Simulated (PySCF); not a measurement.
# C₇H₇NS: a tour of settings

Which settings matter for C₇H₇NS (`[H]/N=C\c1ccccc1S`)?

The runs use PySCF 2.14.0, with density-fitted response routines of our own; the level of theory stands in each step. All values are computed, except where a source is named. Atoms are numbered from 0 throughout.

**1. The starting structure**

16 atoms, charge 0, multiplicity 1; geometry from: GFN2-xTB.

Bonds of the start (Å): N0–C1 1.26, C1–C2 1.47, C2–C3 1.40, C3–C4 1.38, C4–C5 1.39, C5–C6 1.38, C6–C7 1.39, C7–S8 1.77, C7–C2 1.40, N0–H9 1.02, C1–H10 1.09, C3–H11 1.08, C4–H12 1.08, C5–H13 1.08, C6–H14 1.08, S8–H15 1.33.

**2. Spin-spin couplings: PBE0/pcSseg-0**

The job: settings as JSON, then the geometry in Å.

```
{"job": {"kind": "j", "xc": "PBE0", "basis": "pcSseg-0", "scf": {"conv": 1e-11}}, "charge": 0, "multiplicity": 1}
N     -2.361263    -1.676728    -0.767582
C     -1.896954    -0.740513    -0.066795
C     -0.514937    -0.248178     0.005195
C      0.537654    -1.146432    -0.176468
C      1.853820    -0.752486    -0.046366
C      2.146765     0.566717     0.265843
C      1.123725     1.479677     0.428236
C     -0.202593     1.085536     0.294888
S     -1.418289     2.360129     0.476532
H     -1.687264    -2.131103    -1.383641
H     -2.614275    -0.249034     0.589052
H      0.302635    -2.179645    -0.392580
H      2.648659    -1.469729    -0.182868
H      3.172159     0.885815     0.374542
H      1.339187     2.513282     0.653588
H     -2.436627     1.711638    -0.082986
```

With the program's defaults for keys left out, this is: PBE0/pcSseg-0 indirect spin-spin coupling, non-relativistic, gas phase.

The run is started by

```
$ OMP_NUM_THREADS=1 python probes_run.py task.json out
```

One launch serves the whole session: the jobs run in the order shown.

Log:

```text
final grid: 138800 points
cycle   1  E = -722.1101553062  dE =  1.565e+00  |g| = 3.775e-01  |ddm| = 4.822e+00
cycle   2  E = -722.0581605284  dE =  5.199e-02  |g| = 6.274e-01  |ddm| = 1.556e+00
cycle   3  E = -722.1496983764  dE = -9.154e-02  |g| = 8.541e-02  |ddm| = 8.491e-01
cycle   4  E = -722.1515099437  dE = -1.812e-03  |g| = 2.974e-02  |ddm| = 1.670e-01
cycle   5  E = -722.1517311745  dE = -2.212e-04  |g| = 8.062e-03  |ddm| = 5.368e-02
cycle   6  E = -722.1517476637  dE = -1.649e-05  |g| = 1.531e-03  |ddm| = 1.207e-02
cycle   7  E = -722.1517481223  dE = -4.586e-07  |g| = 9.032e-04  |ddm| = 3.311e-03
cycle   8  E = -722.1517483446  dE = -2.223e-07  |g| = 1.424e-04  |ddm| = 1.374e-03
cycle   9  E = -722.1517483495  dE = -4.842e-09  |g| = 7.298e-05  |ddm| = 3.255e-04
cycle  10  E = -722.1517483508  dE = -1.346e-09  |g| = 1.398e-05  |ddm| = 9.752e-05
cycle  11  E = -722.1517483509  dE = -4.411e-11  |g| = 6.890e-06  |ddm| = 4.014e-05
cycle  12  E = -722.1517483509  dE = -1.023e-11  |g| = 2.205e-06  |ddm| = 1.156e-05
cycle  13  E = -722.1517483509  dE = -5.002e-12  |g| = 6.179e-07  |ddm| = 4.637e-06
converged SCF energy = -722.1517483509

Indirect spin-spin couplings (Hz)
  i      j    bonds     total        FC       PSO       DSO        SD
  0 N    9 H    1    -48.535   -48.450     0.273    -0.358         -
  0 N   10 H    2    -10.606   -12.459     1.688     0.165         -
  0 N   11 H    4      0.185     0.126     0.146    -0.088         -
  0 N   12 H    5     -0.194    -0.279     0.009     0.076         -
  0 N   13 H    6      0.524     0.434    -0.012     0.101         -
  0 N   14 H    5     -0.180    -0.272    -0.023     0.115         -
  0 N   15 H    5      0.240     0.237     0.033    -0.031         -
  1 C    9 H    2    -12.760    -9.053    -3.156    -0.551         -
  1 C   10 H    1    185.110   183.922     0.001     1.188         -
  1 C   11 H    3      5.013     5.072    -0.216     0.157         -
  1 C   12 H    4     -0.446    -0.295     0.110    -0.260         -
  1 C   13 H    5      0.959     1.129     0.112    -0.283         -
  1 C   14 H    4      0.337     0.506     0.109    -0.279         -
  1 C   15 H    4     -0.830    -1.360    -0.121     0.651         -
  2 C    9 H    3     12.190    12.235    -0.213     0.169         -
  2 C   10 H    2      8.071     8.240    -0.198     0.029         -
  2 C   11 H    2     -4.286    -3.027    -1.162    -0.096         -
  2 C   12 H    3      8.316     8.689     0.030    -0.404         -
  2 C   13 H    4     -3.161    -2.954     0.149    -0.356         -
  2 C   14 H    3      7.048     7.378     0.064    -0.394         -
  2 C   15 H    3      4.210     4.254    -0.371     0.327         -
  3 C    9 H    4     -1.864    -1.937    -0.309     0.382         -
  3 C   10 H    3      3.437     3.658     0.114    -0.335         -
  3 C   11 H    1    173.232   171.674     0.446     1.112         -
  3 C   12 H    2     -4.855    -3.471    -1.106    -0.278         -
  3 C   13 H    3      9.024     9.422     0.070    -0.467         -
  3 C   14 H    4     -3.033    -2.822     0.180    -0.391         -
  4 C    9 H    5      0.646     0.669     0.019    -0.042         -
  4 C   11 H    2     -5.904    -4.533    -1.113    -0.258         -
  4 C   12 H    1    178.875   177.299     0.592     0.985         -
  4 C   13 H    2     -5.079    -3.759    -1.015    -0.305         -
  4 C   14 H    3      8.933     9.343     0.053    -0.462         -
  5 C    9 H    6     -0.900    -0.791     0.024    -0.133         -
  5 C   10 H    5      0.893     1.062     0.070    -0.239         -
  5 C   11 H    3      9.101     9.502     0.059    -0.459         -
  5 C   12 H    2     -4.896    -3.556    -1.033    -0.307         -
  5 C   13 H    1    179.049   177.633     0.440     0.976         -
  5 C   14 H    2     -5.890    -4.542    -1.075    -0.273         -
  5 C   15 H    4      1.324     1.547     0.083    -0.306         -
  6 C    9 H    5      0.786     0.933     0.028    -0.174         -
  6 C   10 H    4     -1.167    -1.015     0.064    -0.216         -
  6 C   11 H    4     -2.928    -2.727     0.186    -0.388         -
  6 C   12 H    3      8.619     9.027     0.057    -0.465         -
  6 C   13 H    2     -4.734    -3.386    -1.080    -0.269         -
  6 C   14 H    1    179.022   177.343     0.569     1.111         -
  6 C   15 H    3      9.458     9.954    -0.059    -0.436         -
  7 C    9 H    4     -1.705    -1.817     0.274    -0.162         -
  7 C   10 H    3      3.250     3.244    -0.194     0.201         -
  7 C   11 H    3      9.062     9.352     0.086    -0.375         -
  7 C   12 H    4     -3.527    -3.372     0.189    -0.344         -
  7 C   13 H    3     10.575    10.888     0.079    -0.393         -
  7 C   14 H    2     -7.315    -6.156    -1.076    -0.083         -
  7 C   15 H    2     -3.860    -3.639    -0.326     0.105         -
  8 S   10 H    4      0.387     0.331    -0.017     0.072         -
  8 S   11 H    4      0.169     0.234     0.021    -0.086         -
  8 S   13 H    4      0.448     0.448     0.077    -0.076         -
  8 S   14 H    3      2.587     2.610    -0.058     0.036         -
  8 S   15 H    1     28.434    24.573     3.706     0.156         -
  9 H   10 H    3     15.237    18.418     0.642    -3.824         -
  9 H   11 H    5      1.833     0.109    -1.278     3.001         -
  9 H   12 H    6     -0.166    -0.084     0.088    -0.170         -
  9 H   13 H    7     -0.207     0.233     0.307    -0.747         -
  9 H   14 H    6     -0.703    -0.114     0.378    -0.967         -
  9 H   15 H    6     -0.330    -0.102     0.222    -0.451         -
 10 H   11 H    4     -1.232    -0.462     0.571    -1.340         -
 10 H   13 H    6     -0.938    -0.303     0.472    -1.107         -
 10 H   14 H    5     -0.476     0.133     0.393    -1.002         -
 10 H   15 H    5      1.218    -1.336    -1.106     3.660         -
 11 H   12 H    3      5.742     6.052    -0.142    -0.167         -
 11 H   13 H    4     -0.678     0.380     0.686    -1.743         -
 11 H   14 H    5     -0.398     0.624     0.731    -1.752         -
 11 H   15 H    5     -0.271     0.080     0.395    -0.745         -
 12 H   13 H    3      5.378     5.766    -0.037    -0.351         -
 12 H   14 H    4     -0.807     0.241     0.704    -1.751         -
 12 H   15 H    6     -0.635     0.003     0.414    -1.052         -
 13 H   14 H    3      5.923     6.200    -0.075    -0.202         -
 13 H   15 H    5     -0.727     0.145     0.433    -1.305         -
 14 H   15 H    4     -1.421     0.325     0.325    -2.071         -
```

Wall time 6.4 s (1 thread of AMD EPYC 9R45, shared host); peak memory 0.67 GiB.

The basis is not made for couplings: without tight functions at the nuclei these values are rough.

Beyond four bonds or across contacts, the largest of 1 Hz or more: H9–H11 1.8 Hz, H10–H15 1.2 Hz.

A choice of the couplings up to four bonds, sorted by the number of bonds; isotopes 13C, 1H, 15N, 33S:

```csv
pair,bonds,J (Hz),Fermi contact (Hz),dihedral (°)
C1–H10,1,185.1,183.9,–
C5–H13,1,179.0,177.6,–
C6–H14,1,179.0,177.3,–
C4–H12,1,178.9,177.3,–
C3–H11,1,173.2,171.7,–
N0–H9,1,-48.5,-48.5,–
S8–H15,1,28.4,24.6,–
C1–H9,2,-12.8,-9.1,–
N0–H10,2,-10.6,-12.5,–
C2–H10,2,8.1,8.2,–
C7–H14,2,-7.3,-6.2,–
C4–H11,2,-5.9,-4.5,–
C5–H14,2,-5.9,-4.5,–
C4–H13,2,-5.1,-3.8,–
C5–H12,2,-4.9,-3.6,–
C3–H12,2,-4.9,-3.5,–
H9–H10,3,15.2,18.4,180
C2–H9,3,12.2,12.2,-2
C7–H13,3,10.6,10.9,-180
C6–H15,3,9.5,10.0,163
C5–H11,3,9.1,9.5,-178
C7–H11,3,9.1,9.4,180
C3–H13,3,9.0,9.4,180
C4–H14,3,8.9,9.3,-179
C6–H12,3,8.6,9.0,179
C7–H12,4,-3.5,-3.4,–
C2–H13,4,-3.2,-3.0,–
C3–H14,4,-3.0,-2.8,–
C6–H11,4,-2.9,-2.7,–
C3–H9,4,-1.9,-1.9,–
C7–H9,4,-1.7,-1.8,–
H14–H15,4,-1.4,0.3,–
C5–H15,4,1.3,1.5,–
H10–H11,4,-1.2,-0.5,–
```

The spin-dipole term was not solved, so all couplings lack that part.

The response was solved for the nuclei of H alone, so couplings that need other nuclei can be missing.

Quadrupole couplings from the field gradients of the same density:

```csv
atom,isotope,eQq/h (MHz),η
S8,33S,42.6,0.67
N0,14N,-5.360,0.38
```

**3. TDDFT and polarisability: B3LYP/ANO-RCC-VDZP**

Same as in step 2 but for these lines:

```diff
@@ -1,2 +1,2 @@
-{"job": {"kind": "j", "xc": "PBE0", "basis": "pcSseg-0", "scf": {"conv": 1e-11}}, "charge": 0, "multiplicity": 1}
+{"job": {"kind": "uv", "xc": "B3LYP", "basis": "ANO-RCC-VDZP", "nstates": 6, "ntriplets": 0, "tda": false, "scf": {"aux": "def2-universal-jkfit"}}, "charge": 0, "multiplicity": 1}
 N     -2.361263    -1.676728    -0.767582
```

Level: TDDFT B3LYP/ANO-RCC-VDZP, vertical, gas phase, core orbitals frozen in the response.

Log:

```text
final grid: 138800 points
cycle   1  E = -723.6642643194  dE =  1.568e+00  |g| = 4.947e-01  |ddm| = 5.950e+00
cycle   2  E = -723.5856213020  dE =  7.864e-02  |g| = 7.722e-01  |ddm| = 1.308e+00
cycle   3  E = -723.7226019355  dE = -1.370e-01  |g| = 1.659e-01  |ddm| = 8.487e-01
cycle   4  E = -723.7294056211  dE = -6.804e-03  |g| = 4.479e-02  |ddm| = 2.151e-01
cycle   5  E = -723.7298751030  dE = -4.695e-04  |g| = 1.616e-02  |ddm| = 6.021e-02
cycle   6  E = -723.7299442641  dE = -6.916e-05  |g| = 4.525e-03  |ddm| = 2.077e-02
cycle   7  E = -723.7299487983  dE = -4.534e-06  |g| = 1.705e-03  |ddm| = 6.023e-03
cycle   8  E = -723.7299496233  dE = -8.250e-07  |g| = 2.433e-04  |ddm| = 2.208e-03
cycle   9  E = -723.7299496372  dE = -1.393e-08  |g| = 1.247e-04  |ddm| = 3.678e-04
cycle  10  E = -723.7299496410  dE = -3.798e-09  |g| = 3.818e-05  |ddm| = 1.501e-04
cycle  11  E = -723.7299496412  dE = -1.596e-10  |g| = 3.021e-05  |ddm| = 7.853e-05
converged SCF energy = -723.7299496412

Static polarisability (au): isotropic 98.870, principal 50.303 121.083 125.224

Singlet excitations
state   eV       nm        f      main configurations
  1   4.1236    300.7   0.05934   H->L 0.92
  2   4.4775    276.9   0.00178   H-1->L 0.60, H-2->L 0.35
  3   5.0764    244.2   0.05883   H->L+1 0.53, H-2->L 0.23, H-1->L 0.09
  4   5.3501    231.7   0.02224   H->L+2 0.73
  5   5.5574    223.1   0.26734   H->L+1 0.32, H-2->L 0.26, H-1->L 0.21
  6   5.8441    212.2   0.02036   H->L+3 0.48, H-1->L+1 0.19, H-3->L 0.14
```

Run time: 16 s. Hardware: 1 thread of AMD EPYC 9R45, shared host; peak memory 0.7 GiB.

The orbitals next to the gap, with their largest atomic shares:

```csv
orbital,eV,atoms
HOMO−3,-8.48,"S8 37 %, C4 17 %, C7 15 %"
HOMO−2,-7.36,"N0 36 %, C2 12 %, C1 11 %"
HOMO−1,-7.14,"N0 34 %, C3 12 %, C6 12 %"
HOMO,-6.33,"S8 44 %, C4 12 %, C7 12 %"
LUMO,-1.52,"N0 19 %, C1 17 %, C5 13 %"
LUMO+1,-0.56,"C7 20 %, C6 19 %, C3 18 %"
LUMO+2,0.00,"S8 16 %, H14 14 %, H13 13 %"
```

With each of the 6 states as a Gaussian band of 0.4 eV half-width at 1/e, the curve within the window shown has maxima at 300 nm (ε 2,400), 224 nm (ε 13,000) L/(mol cm). Beyond the last state computed it falls off for lack of states. The curve at chosen wavelengths:

(nm, ε (L/mol/cm)): (202, 1748), (208, 4650), (214, 8671), (220, 11855), (226, 12518), (232, 10826), (238, 8170), (244, 5693), (250, 3799), (256, 2485), (262, 1678), (268, 1317), (274, 1326), (280, 1586), (286, 1947), (292, 2263), (298, 2431), (304, 2408), (310, 2210), (316, 1894), (322, 1526), (328, 1164), (334, 846), (340, 588), (346, 394), (352, 255)

Further results of this job:

```csv
property,computed
dipole moment (D),2.36
polarisability (Å³),14.65
HOMO–LUMO gap (eV),4.81
−ε(HOMO) (eV),6.33
```

**4. Shielding tensors: wB97X-D/pcSseg-1 in benzene**

Same as in step 3 but for these lines:

```diff
@@ -1,2 +1,2 @@
-{"job": {"kind": "uv", "xc": "B3LYP", "basis": "ANO-RCC-VDZP", "nstates": 6, "ntriplets": 0, "tda": false, "scf": {"aux": "def2-universal-jkfit"}}, "charge": 0, "multiplicity": 1}
+{"job": {"kind": "nmr", "xc": "wB97X-D", "basis": "pcSseg-1", "solvent": "benzene", "pop": true, "scf": {"damp": 0.1}}, "charge": 0, "multiplicity": 1}
 N     -2.361263    -1.676728    -0.767582
```

Method: GIAO wB97X-D/pcSseg-1 NMR shielding, non-relativistic, IEF-PCM benzene.

Log:

```text
damping 0.10 in the first 6 cycles
final grid: 138800 points
cycle   1  E = -723.6389164626  dE =  1.961e+00  |g| = 4.696e-01  |ddm| = 4.094e+00
cycle   2  E = -723.6565731226  dE = -1.766e-02  |g| = 4.641e-01  |ddm| = 1.078e+00
cycle   3  E = -723.6489885459  dE =  7.585e-03  |g| = 5.037e-01  |ddm| = 8.777e-01
cycle   4  E = -723.6347467591  dE =  1.424e-02  |g| = 5.597e-01  |ddm| = 9.200e-01
cycle   5  E = -723.6191984483  dE =  1.555e-02  |g| = 6.287e-01  |ddm| = 1.029e+00
cycle   6  E = -723.5442354337  dE =  7.496e-02  |g| = 8.477e-01  |ddm| = 1.332e+00
cycle   7  E = -723.4227100692  dE =  1.215e-01  |g| = 1.154e+00  |ddm| = 1.711e+00
cycle   8  E = -723.7023003711  dE = -2.796e-01  |g| = 2.762e-02  |ddm| = 8.895e-01
cycle   9  E = -723.7024713189  dE = -1.709e-04  |g| = 9.938e-03  |ddm| = 3.751e-02
cycle  10  E = -723.7024954024  dE = -2.408e-05  |g| = 2.514e-03  |ddm| = 1.272e-02
cycle  11  E = -723.7024972628  dE = -1.860e-06  |g| = 7.457e-04  |ddm| = 4.223e-03
cycle  12  E = -723.7024974892  dE = -2.264e-07  |g| = 2.751e-04  |ddm| = 1.410e-03
cycle  13  E = -723.7024975408  dE = -5.153e-08  |g| = 9.329e-05  |ddm| = 6.792e-04
cycle  14  E = -723.7024975526  dE = -1.185e-08  |g| = 5.289e-05  |ddm| = 3.161e-04
cycle  15  E = -723.7024975551  dE = -2.497e-09  |g| = 1.832e-05  |ddm| = 1.374e-04
cycle  16  E = -723.7024975555  dE = -3.918e-10  |g| = 6.854e-06  |ddm| = 6.123e-05
converged SCF energy = -723.7024975555

GIAO shielding tensors (ppm)
atom      isotropic    diamagn.    paramagn.     s11        s22        s33       span
  0 N      -84.376     326.221    -410.597   -412.982    -96.546    256.401    669.382
  1 C       13.469     249.168    -235.698   -104.196     21.032    123.572    227.768
  2 C       49.251     261.754    -212.502    -41.290     24.301    164.744    206.034
  3 C       52.409     252.872    -200.463    -56.213     35.709    177.731    233.944
  4 C       55.045     254.284    -199.239    -54.096     39.671    179.561    233.657
  5 C       48.681     254.598    -205.918    -64.114     32.325    177.831    241.945
  6 C       52.085     251.998    -199.913    -54.403     44.799    165.860    220.263
  7 C       44.081     261.147    -217.066    -44.279     21.687    154.834    199.113
  8 S      547.851    1055.497    -507.645    353.602    522.656    767.296    413.695
  9 H       20.278      36.408     -16.131     10.629     22.903     27.301     16.672
 10 H       23.065      30.155      -7.090     18.980     21.830     28.384      9.403
 11 H       24.102      33.913      -9.811     20.290     23.708     28.307      8.017
 12 H       24.245      30.632      -6.387     20.822     25.054     26.858      6.035
 13 H       24.065      29.886      -5.821     20.810     24.599     26.787      5.977
 14 H       24.144      31.302      -7.157     19.820     23.185     29.427      9.607
 15 H       27.452      29.739      -2.287     18.802     27.377     36.178     17.377
```

Run time: 24 s. Hardware: 1 thread of AMD EPYC 9R45, shared host; peak memory 1.2 GiB.

Shifts follow as δ = σ(reference) − σ, with reference shieldings (ppm) from runs at the same level and on the same kind of geometry: 1H TMS 31.82, 13C TMS 187.5. The references are single molecules in the same continuum.

```csv
atoms,environment,σ (ppm),δ (ppm)
C1,C=N carbon,13.5,174.0
C7,aromatic carbon bearing sulfur,44.1,143.4
C5,aromatic CH,48.7,138.8
C2,substituted aromatic carbon,49.3,138.2
C6,aromatic CH,52.1,135.4
C3,aromatic CH,52.4,135.1
C4,aromatic CH,55.0,132.4
H9,hydrogen on an imine nitrogen,20.28,11.54
H10,hydrogen on a C=N carbon,23.06,8.76
H13,hydrogen on an aromatic CH,24.07,7.75
H11,hydrogen on an aromatic CH,24.10,7.72
H14,hydrogen on an aromatic CH,24.14,7.68
H12,hydrogen on an aromatic CH,24.24,7.58
H15,hydrogen on a thiol sulfur,27.45,4.37
N0,imine nitrogen,-84.4,–
S8,thiol sulfur,548,–
```

The run also stored atomic charges by several schemes (e):

```csv
atoms,Mulliken,IAO,Hirshfeld,ESP fit
N0,-0.35,-0.45,-0.25,-0.80
C1,0.09,0.04,0.05,0.40
C2,-0.14,-0.07,-0.02,0.15
C3,-0.03,-0.13,-0.04,-0.37
C4,-0.06,-0.16,-0.05,0.04
C5,-0.06,-0.13,-0.04,-0.30
C6,0.00,-0.16,-0.06,0.06
C7,-0.32,-0.09,-0.01,-0.26
S8,0.01,0.00,-0.02,-0.24
```

Mayer bond orders: N0–C1 2.08, C1–C2 1.01, C2–C3 1.40, C3–C4 1.48, C4–C5 1.41, C5–C6 1.47, C6–C7 1.40, C7–S8 1.14, C7–C2 1.29.

Ring of atoms C2, C3, C4, C5, C6, C7: NICS(0) -8.0, NICS(1) -10.7, NICS(1)zz -25.9 ppm (means of both faces).

**5. TDDFT and polarisability: PBE0/6-31G in chloroform**

Same as in step 4 but for these lines:

```diff
@@ -1,2 +1,2 @@
-{"job": {"kind": "nmr", "xc": "wB97X-D", "basis": "pcSseg-1", "solvent": "benzene", "pop": true, "scf": {"damp": 0.1}}, "charge": 0, "multiplicity": 1}
+{"job": {"kind": "uv", "xc": "PBE0", "basis": "6-31G", "solvent": "chloroform", "nstates": 6, "ntriplets": 2, "tda": false, "scf": {"aux": "def2-universal-jkfit"}}, "charge": 0, "multiplicity": 1}
 N     -2.361263    -1.676728    -0.767582
```

Level: TDDFT PBE0/6-31G, vertical, IEF-PCM chloroform (non-equilibrium linear response), core orbitals frozen in the response.

Log:

```text
final grid: 138800 points
cycle   1  E = -723.1736206669  dE =  1.741e+00  |g| = 4.161e-01  |ddm| = 4.346e+00
cycle   2  E = -723.1309915625  dE =  4.263e-02  |g| = 6.139e-01  |ddm| = 1.554e+00
cycle   3  E = -723.2198569464  dE = -8.887e-02  |g| = 1.018e-01  |ddm| = 8.334e-01
cycle   4  E = -723.2226066783  dE = -2.750e-03  |g| = 2.556e-02  |ddm| = 1.623e-01
cycle   5  E = -723.2227680708  dE = -1.614e-04  |g| = 8.317e-03  |ddm| = 4.743e-02
cycle   6  E = -723.2227872464  dE = -1.918e-05  |g| = 1.664e-03  |ddm| = 1.244e-02
cycle   7  E = -723.2227878459  dE = -5.995e-07  |g| = 8.645e-04  |ddm| = 3.542e-03
cycle   8  E = -723.2227880590  dE = -2.132e-07  |g| = 1.340e-04  |ddm| = 1.189e-03
cycle   9  E = -723.2227880627  dE = -3.708e-09  |g| = 6.011e-05  |ddm| = 2.352e-04
cycle  10  E = -723.2227880639  dE = -1.128e-09  |g| = 1.114e-05  |ddm| = 1.017e-04
cycle  11  E = -723.2227880639  dE = -2.183e-11  |g| = 6.721e-06  |ddm| = 2.649e-05
converged SCF energy = -723.2227880639

Static polarisability (au): isotropic 111.300, principal 42.144 143.861 147.895

Singlet excitations
state   eV       nm        f      main configurations
  1   4.3263    286.6   0.09373   H->L 0.89
  2   4.5483    272.6   0.00475   H-1->L 0.65, H-2->L 0.25
  3   5.3262    232.8   0.10137   H-2->L 0.41, H->L+1 0.35, H-1->L 0.15
  4   5.7616    215.2   0.45038   H->L+1 0.50, H-2->L 0.25, H-1->L 0.14
  5   6.0903    203.6   0.03479   H->L+2 0.45, H-1->L+1 0.13, H-2->L+1 0.13
  6   6.2870    197.2   0.04838   H-1->L+1 0.62, H-2->L+1 0.22

Triplet excitations (Tamm-Dancoff, eV): 3.4979 3.7751
```

Run time: 7.1 s. Hardware: 1 thread of AMD EPYC 9R45, shared host; peak memory 0.74 GiB.

This run: HOMO -6.54 eV, LUMO -1.25 eV; lowest singlet 4.33 eV.

(Part 1 of 2 ends here.)
